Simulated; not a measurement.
# CsI (rocksalt type): how the settings move a single-point run

How sensitive is a single-point run of CsI (rocksalt type) to its settings? A reference run comes first, then one run with altered input.

Method: reference: DFT, PBEsol, all-electron LAPW, scalar-relativistic.

1 further run of the same task is left out (it didn't finish). Runs told in other sessions of the task aren't counted.

### Step 1. The starting structure

The structure is cubic, space group Fm-3m (No. 225). Conventional cell: a = 6.441 Å, b = 6.441 Å, c = 6.441 Å, α = 90.00°, β = 90.00°, γ = 90.00°. Cs (site symmetry m-3m) has 6 I at 3.22 Å in its first shell of neighbours. Around I (site symmetry m-3m) lie 6 Cs at 3.22 Å.

Coordinates:

```xyz
2
Lattice="0.0000 3.2204 3.2204 3.2204 0.0000 3.2204 3.2204 3.2204 0.0000" Properties=species:S:1:pos:R:3 pbc="T T T"
Cs    0.0000    0.0000    0.0000
I     3.2204    3.2204    3.2204
```

### Step 2. Baseline

input.yaml reads:

```yaml
crystal:
  lattice:
    - [0.0, 3.2204303542, 3.2204303542]
    - [3.2204303542, 0.0, 3.2204303542]
    - [3.2204303542, 3.2204303542, 0.0]
  atoms:
    - { symbol: Cs, position: [0.0, 0.0, 0.0] }
    - { symbol: I, position: [0.5, 0.5, 0.5] }
kpoints:
  mp_grid: { grid: [11, 11, 11] }
scf:
  occupations: { method: fermi_dirac, width: 0.05 }
hamiltonian:
  xc: pbesol
  pseudopotentials: { kind: all_electron, lapw: { basis_error: 0.001 } }
output:
  forces: true
  stress: true
  eigenvalues: true
  populations: true
```

Launch:

```bash
> dft run input.yaml --threads 1 --pin off --max-ram 2048MiB --backend cpu --events-out ev --progress --plain --runs-dir out
```

The main lines of its log:

```text
[...]
Basis set: ecut = 156.158586050573 eV, 307 PW (Γ), exchange–correlation at level 2
[...]
k-points: 56 of 1331
[...]
SCF iter   1: F=—  HF=-405363.423961 eV  |F-HF|=—  |Δ(HF+E_count)|=         —  Δρ=1.22e-2  dr2=2.39e-1  ethr=4.59e-4  ⟨swp⟩=2.9  Hψ=11305  notcnv=0
preconditioner: auto → none  [insulator: Δε(μ)=2.612 eV  Ē_g=12.382 eV  σ=0.050 eV  W_gap=1.00  n_scr=14 (ndim 8)  ℏωp=17.0 eV  f_vac=0.064  D(μ)=0.00/eV (n_scr^D=0)  ε∞_Penn≈2.9]
[...]
SCF iter   2: F=—  HF=-405363.334667 eV  |F-HF|=—  |Δ(HF+E_count)|=   8.93e-2  Δρ=3.33e-3  dr2=1.48e-2  ethr=2.85e-5  ⟨swp⟩=2.0  Hψ=9459  notcnv=0
[...]
SCF iter   5: F=—  HF=-405363.336644 eV  |F-HF|=—  |Δ(HF+E_count)|=   1.28e-4  Δρ=3.20e-5  dr2=7.63e-7  ethr=1.53e-7  ⟨swp⟩=3.0  Hψ=5779  notcnv=0
SCF iter   6: F=-405363.336647 eV  HF=-405363.336647 eV  |F-HF|=2.15e-8  |Δ(HF+E_count)|=   2.65e-6  Δρ=3.59e-6  dr2=7.03e-9  ethr=1.47e-9  ⟨swp⟩=3.0  Hψ=5866  notcnv=0
[...]
SCF converged after 6 iterations
Free energy (F): -405363.336647 eV
[...]
E sigma→0 (E₀):  -405363.336647 eV
Fermi energy:    12.028157 eV
[...]
  P = ⅓ Tr σ = 19.8876 GPa (198.876 kbar)
[...]
```

Wall time 6.7 s (1 thread of Intel Xeon 6975P-C (Granite Rapids), shared host); peak memory 0.39 GiB.

### Step 3. Changed: n_extra_bands 8, xc_grid 1

Changes to input.yaml since step 2:

```diff
@@ -12,2 +12,3 @@
   occupations: { method: fermi_dirac, width: 0.05 }
+  n_extra_bands: 8
 hamiltonian:
@@ -20 +21,3 @@
   populations: true
+basis:
+  xc_grid: 1
```

Launch:

```bash
> dft run input.yaml --threads 1 --pin off --max-ram 2048MiB --backend cpu --events-out ev --progress --plain --runs-dir out
```

Log:

```text
Cs: projections on atomic orbitals take those of the free atom 1s2 2s2 2p6 3s2 3p6 3d10 4s2 4p6 4d10 5s2 5p6 6s1, of charge +0.00 (hamiltonian.pseudopotentials.projection_atoms)
I: projections on atomic orbitals take those of the free atom 1s2 2s2 2p6 3s2 3p6 3d10 4s2 4p6 4d10 5s2 5p5, of charge +0.00 (hamiltonian.pseudopotentials.projection_atoms)
LAPW: plane waves up to 6.402 Å⁻¹, error target 1.0e-3 eV per atom; small_component_spin mean_spin; I in spheres of 1.629 Å, 25 of its electrons in bands, Dirac shells []; Cs in spheres of 1.591 Å, 27 of its electrons in bands, Dirac shells []
scf.n_extra_bands = 8 over 26 filled bands (N_el = 52.0): the run solves 34 bands
Engine: dft
Pseudopotentials: kind: all_electron
Pseudopotential: Cs, LAPW, valence charge 27, Koelling and Harmon's equation, gaussian nucleus
Pseudopotential: I, LAPW, valence charge 25, Koelling and Harmon's equation, gaussian nucleus
Functional definition: PBEsol
  exchange = pbesol_x
  correlation = pbesol_c
Crystal: 2 atoms, lattice volume = 66.799 Å³
Basis set: ecut = 156.158586050573 eV, 307 PW (Γ), exchange–correlation at level 1
Bands: 34, of which v1, the nominal top of the filled ones, is band 26 counted from 1 (25 counted from 0)
Symmetry: 48 space group operations
Space group: Fm-3m (ITA 225), of the structure as read, at distance tolerance 4.1e-5 Å
k-points: 56 of 1331
Non-local potential: Cs, projectors of the file, none
Non-local potential: I, projectors of the file, none
Initial density: superposition of atomic densities (chi_scale 0.1, normalization cell, long waves kept (reshape's long-wave potential 0.00 eV rms))
Initial wavefunctions: plane waves of lowest kinetic energy (no species holds an atomic orbital)
Functional: x = pbesol(κ = 0.804, μ = 0.12345679012345678), c = pbesol(β = 0.046)
iter 1 solved again at ethr=4.60e-4 eV; its pass at ethr=1.00e-1 eV (dr2=2.39e-1 eV) is discarded
SCF iter   1: F=—  HF=-405363.424003 eV  |F-HF|=—  |Δ(HF+E_count)|=         —  Δρ=1.22e-2  dr2=2.39e-1  ethr=4.60e-4  ⟨swp⟩=3.0  Hψ=12428  notcnv=0
preconditioner: auto → none  [insulator: Δε(μ)=2.612 eV  Ē_g=13.323 eV  σ=0.050 eV  W_gap=1.00  n_scr=14 (ndim 8)  ℏωp=17.0 eV  f_vac=0.064  D(μ)=0.00/eV (n_scr^D=0)  ε∞_Penn≈2.6]
iter 2 solved again at ethr=2.85e-5 eV; its pass at ethr=4.59e-4 eV (dr2=1.48e-2 eV) is discarded
SCF iter   2: F=—  HF=-405363.334671 eV  |F-HF|=—  |Δ(HF+E_count)|=   8.93e-2  Δρ=3.33e-3  dr2=1.48e-2  ethr=2.85e-5  ⟨swp⟩=2.0  Hψ=9946  notcnv=0
SCF iter   3: F=—  HF=-405363.335443 eV  |F-HF|=—  |Δ(HF+E_count)|=   7.72e-4  Δρ=1.52e-3  dr2=3.32e-3  ethr=2.85e-5  ⟨swp⟩=2.0  Hψ=5812  notcnv=0
SCF iter   4: F=—  HF=-405363.336517 eV  |F-HF|=—  |Δ(HF+E_count)|=   1.07e-3  Δρ=2.62e-4  dr2=7.98e-5  ethr=6.39e-6  ⟨swp⟩=2.1  Hψ=5876  notcnv=0
SCF iter   5: F=—  HF=-405363.336645 eV  |F-HF|=—  |Δ(HF+E_count)|=   1.28e-4  Δρ=3.20e-5  dr2=7.59e-7  ethr=1.54e-7  ⟨swp⟩=3.0  Hψ=6001  notcnv=0
SCF iter   6: F=-405363.336647 eV  HF=-405363.336647 eV  |F-HF|=2.15e-8  |Δ(HF+E_count)|=   2.64e-6  Δρ=3.58e-6  dr2=7.08e-9  ethr=1.46e-9  ⟨swp⟩=3.0  Hψ=6087  notcnv=0
SCF 1 converged in 6 iterations: F = -405363.336647 eV  dr2 = 7.08e-9
SCF converged after 6 iterations
Free energy (F): -405363.336647 eV
Harris-Foulkes:  -405363.336647 eV  (|F-HF|=2.15e-8)
Internal energy: -405363.336647 eV  (E = F + TS)
E sigma→0 (E₀):  -405363.336647 eV
Fermi energy:    12.028156 eV
--- Per-component energies (eV) ---
  E_band       = -3066.421573
  E_kinetic    = 430011.444008
  E_xc         = -10020.103558
  E_electrostatic = -825354.677098  (all electrons and nuclei)
  E_smearing   = -0.000000  (= −TS)
  E_closure    = 0.000000  (closes the sum)
  E_atoms      = -405359.233347  (free atoms, spherical and without spin; not in F)
  Σ components = -405363.336647   (vs F -405363.336647, Δ=0.00e0)
  Basis errors (estimates in eV, not in F): energy 4.1e-4 per atom: plane waves 3.8e-4 (2.0e-4 summed), levels above the bands 6.5e-86, relativity 1.9e-8, radial functions 2.5e-5, core shells 4.9e-12; eigenvalues (radial functions only) 1.1e-5; not estimated: angular momenta, meshes, grids; target (lapw.basis_error) 1.0e-3; muffin-tin radii I 1.629 Å, Cs 1.591 Å
--- Forces (eV/Å), atoms counted from 1 ---
  atom   1  Cs    -0.00000000     0.00000000    -0.00000000
  atom   2  I      0.00000000    -0.00000000     0.00000000
  max |Σ_I F_I| component: 5.75e-31 eV/Å
--- Stress (GPa, compression-positive) ---
       19.887604       0.000000       0.000000
        0.000000      19.887604       0.000000
        0.000000       0.000000      19.887604
  P = ⅓ Tr σ = 19.8876 GPa (198.876 kbar)
--- Band table (eV; the first three rows and the last of 56) ---
  k-point 0: bands = ["-201.6842", "-162.6274", "-142.3174", "-142.3174", "-142.3174", "-109.6999", "-109.6999", "-109.6999", "-55.9999", "-55.9999", "-55.9999", "-55.9981", "-55.9981", "-32.6520", "-32.6520", "-32.6419", "-32.6419", "-32.6419", "-9.1815", "-0.6437", "3.9924", "3.9924", "3.9924", "10.3571", "10.3571", "10.3571", "15.2053", "15.2053", "15.2053", "15.6691", "16.3423", "16.3423", "18.5565", "26.1972"]
  k-point 1: bands = ["-201.6842", "-162.6274", "-142.3174", "-142.3174", "-142.3174", "-109.6999", "-109.6999", "-109.6999", "-55.9999", "-55.9999", "-55.9999", "-55.9981", "-55.9981", "-32.6520", "-32.6520", "-32.6419", "-32.6419", "-32.6419", "-9.1683", "-0.7027", "3.9964", "3.9964", "4.0492", "10.1298", "10.2151", "10.2151", "15.1771", "15.3391", "15.3391", "16.0099", "16.6338", "16.6338", "18.9573", "25.4723"]
  k-point 2: bands = ["-201.6842", "-162.6274", "-142.3174", "-142.3174", "-142.3174", "-109.6999", "-109.6999", "-109.6999", "-55.9999", "-55.9999", "-55.9999", "-55.9981", "-55.9981", "-32.6520", "-32.6520", "-32.6419", "-32.6418", "-32.6418", "-9.1324", "-0.8563", "4.0077", "4.0077", "4.1987", "9.6049", "9.8748", "9.8748", "15.1967", "15.7289", "15.7289", "16.8730", "17.4273", "17.4273", "20.0076", "23.9356"]
  k-point 55: bands = ["-201.6842", "-162.6274", "-142.3174", "-142.3174", "-142.3174", "-109.6999", "-109.6999", "-109.6999", "-55.9999", "-55.9999", "-55.9999", "-55.9981", "-55.9981", "-32.6521", "-32.6520", "-32.6418", "-32.6417", "-32.6416", "-8.9659", "-0.9786", "3.0253", "3.1838", "4.3111", "8.9938", "10.4587", "10.6092", "15.2523", "15.9492", "18.6025", "18.9032", "20.0246", "21.5462", "21.8318", "22.0524"]
--- Löwdin populations: 2 sites ---
  site symbol       q [e]
     0     Cs     54.2593
     1      I     53.6015
  spilling = 0.001289 (of n_electrons = 108.000000)
```

Wall time 7.4 s (1 thread of Intel Xeon 6975P-C (Granite Rapids), shared host); peak memory 0.4 GiB.

Changing the band count and numerical grids leaves the energy as it was (0.0 meV/atom).

### Step 4. All runs together

| run | ending | energy change | pressure (GPa) | gap (eV) | force (eV/Å) | cycles | time |
| --- | --- | --- | --- | --- | --- | --- | --- |
| reference | converged | 0 | 19.9 | 2.41 | 0.00 | 6 | 6.7 s |
| 1: n_extra_bands 8, xc_grid 1 | converged | 0.0 meV/atom | 19.9 | 2.41 | 0.00 | 6 | 7.4 s |

Residual by cycle in the longest SCF loop of each run; runs are numbered as in the table. The quantity is the density residual dr2, in eV.

| cycle | reference | run 1 |
| --- | --- | --- |
| 1 | 0.239 | 0.239 |
| 2 | 0.0148 | 0.0148 |
| 3 | 0.00333 | 0.00332 |
| 4 | 8.0e-5 | 8.0e-5 |
| 5 | 7.6e-7 | 7.6e-7 |
| 6 | 7.0e-9 | 7.1e-9 |

**Reading.** Changing the band count and numerical grids leaves the energy as it was (0.0 meV/atom). The structure is not at rest: the sound run finds 20 GPa, so these are no properties of the relaxed crystal.  The gap of the reference lacks spin-orbit coupling, though the cell holds I and Cs.

These are semilocal Kohn-Sham gaps, which aren't the measured quantity. Such gaps usually fall short of the measured ones; spin-orbit coupling, left out here, narrows gaps with I, so the two errors partly cancel.
